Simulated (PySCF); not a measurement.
# One shape, several levels: C2F6 (SMILES FC(F)(F)C(F)(F)F)

Wanted: a comparison of 6 runs (BHLYP/6-31G*, M06-2X/6-31G*, PBE/6-31G*, PBE0/6-31G*, SVWN5/6-31G*, wB97M-V/6-31G*) of C2F6. 

The calculation is run with PySCF 2.14.0.

2 further runs of the same task are left out: 2 set aside as unsound or not needed.

### 1 The system as given

The species is C2F6 (8 atoms), meant as a singlet with charge 0. SMILES: `FC(F)(F)C(F)(F)F`. The C2–F4 distance was set to 1.988 Å, away from the relaxed value. At this shape a bond of the SMILES string is far longer than usual.

Bond lengths: F1–C2 1.325 Å, C2–F3 1.325 Å, C2–C5 1.549 Å, C5–F6 1.325 Å, C5–F7 1.325 Å, C5–F8 1.325 Å. Angles: F1–C2–F3 109.1°, F1–C2–C5 109.8°, F3–C2–C5 109.8°, C2–C5–F6 109.8°, C2–C5–F7 109.8°, C2–C5–F8 109.8°, F6–C5–F7 109.1°, F6–C5–F8 109.1°, F7–C5–F8 109.1°. A long bond or contact: C2–F4 1.988 Å.

### 2 A single-point energy at BHLYP/6-31G(d) (spherical functions) (run 1)

job.py

```python
from pyscf import gto, dft

system = gto.M(
    atom='''
F        1.157617      -0.227594       1.525163
C        0.754697       0.142366       0.318253
F        1.688117       0.900946      -0.237757
F        0.478560      -1.476610      -0.801220
C       -0.570623       0.936936       0.428053
F       -0.384953       2.019336       1.169523
F       -0.976633       1.301866      -0.779337
F       -1.502453       0.180416       0.989473
''',
    verbose=4,
    basis='6-31g*',
    spin=0,
    max_memory=1860,
)

ks = dft.RKS(system)
ks.xc = 'bhandhlyp'
ks.grids.level = 5
ks.conv_tol = 1e-10
ks.kernel()
if not ks.converged:
    ks = ks.newton().run(ks.mo_coeff, ks.mo_occ)

energy = ks.e_tot
print(f'total energy: {energy:.8f} hartree')
```

Launch:

```console
OMP_NUM_THREADS=1 python job.py
```

The program printed:

```text
PySCF version 2.14.0

[... 84 lines left out ...]
converged SCF energy = -674.87575499345
total energy: -674.87575499 hartree
```

Wall time 77 s (1 thread of Intel Xeon at 2.50GHz (Skylake/Cascade Lake), shared host); peak memory 0.62 GiB.

### 3 A single-point energy at M06-2X/6-31G(d) (spherical functions) (run 2)

geometry.xyz

```xyz
8
C2F6
F      1.157617    -0.227594     1.525163
C      0.754697     0.142366     0.318253
F      1.688117     0.900946    -0.237757
F      0.478560    -1.476610    -0.801220
C     -0.570623     0.936936     0.428053
F     -0.384953     2.019336     1.169523
F     -0.976633     1.301866    -0.779337
F     -1.502453     0.180416     0.989473
```

job.py

```python
from pyscf import gto, dft

mol = gto.M(
    atom='geometry.xyz',
    charge=0,
    basis='6-31g*',
    max_memory=1860,
    verbose=3,
)

myscf = dft.RKS(mol)
myscf.xc = 'm06-2x'
myscf.grids.level = 5
myscf.conv_tol = 1e-10
myscf.kernel()
if not myscf.converged:
    myscf = myscf.newton().run(myscf.mo_coeff, myscf.mo_occ)

energy = myscf.e_tot
print('E = %.10f Eh' % energy)
```

Launch:

```console
OMP_NUM_THREADS=1 python job.py
```

The program printed:

```text
converged SCF energy = -674.912901923047
E = -674.9129019230 Eh
```

Run time: 2 min. Hardware: 1 thread of Intel Xeon at 2.50GHz (Skylake/Cascade Lake), shared host; peak memory 0.63 GiB.

Runs 3 to 5 aren't shown in full; the table further down has their settings and results.

### 4 The energy at wB97M-V/6-31G(d) (spherical functions) (run 6)

input.py

```python
from pyscf import gto, dft

mol = gto.M(
    atom='''
F      1.157617    -0.227594     1.525163
C      0.754697     0.142366     0.318253
F      1.688117     0.900946    -0.237757
F      0.478560    -1.476610    -0.801220
C     -0.570623     0.936936     0.428053
F     -0.384953     2.019336     1.169523
F     -0.976633     1.301866    -0.779337
F     -1.502453     0.180416     0.989473
''',
    spin=0,
    basis='6-31g*',
    max_memory=1860,
    verbose=3,
)

mf = dft.RKS(mol)
mf.xc = 'wb97m-v'
mf.conv_tol = 1e-10
mf.grids.level = 5
mf.nlcgrids.level = 1
mf.kernel()
if not mf.converged:
    mf = mf.newton().run(mf.mo_coeff, mf.mo_occ)

etot = mf.e_tot
print('Final energy', etot)
```

Launch:

```console
OMP_NUM_THREADS=1 python input.py
```

The program printed:

```text
converged SCF energy = -674.994479398328
Final energy -674.9944793983284
```

It took 7.2 min on 1 thread of Intel Xeon at 2.50GHz (Skylake/Cascade Lake), shared host; peak memory 0.63 GiB.

### 5 All runs side by side

```
run                                 level  nlc grid  energy (Eh)  dipole moment (D)  HOMO energy (eV)  LUMO energy (eV)  wall time
  1    BHLYP/6-31G* (spherical functions)         –  -674.875755               2.59            -12.09             -2.36       77 s
  2   M06-2X/6-31G* (spherical functions)         –  -674.912902               2.57            -12.08             -2.34      2 min
  3      PBE/6-31G* (spherical functions)         –  -674.517485               2.51             -7.30             -4.14    1.9 min
  4     PBE0/6-31G* (spherical functions)         –  -674.505819               2.55             -9.81             -3.38       75 s
  5    SVWN5/6-31G* (spherical functions)         –  -670.703459               2.50             -7.51             -4.44       59 s
  6  wB97M-V/6-31G* (spherical functions)         1  -674.994479               2.58            -12.32             -0.94    7.2 min
```

### 6 What came out

```
            quantity          value
 run 6: total energy  -674.99448 Eh
run 6: dipole moment         2.58 D
  run 6: HOMO energy      -12.32 eV
  run 6: LUMO energy       -0.94 eV
run 6: HOMO–LUMO gap       11.38 eV
```

The dipole moment (its size) runs from 2.50 D (SVWN5/6-31G*) to 2.59 D (BHLYP/6-31G*). The HOMO–LUMO gap runs from 3.07 eV (SVWN5/6-31G*) to 11.38 eV (wB97M-V/6-31G*). Totals of different functionals can't be ranked against each other. All runs together took 14 min, the longest 7.2 min.
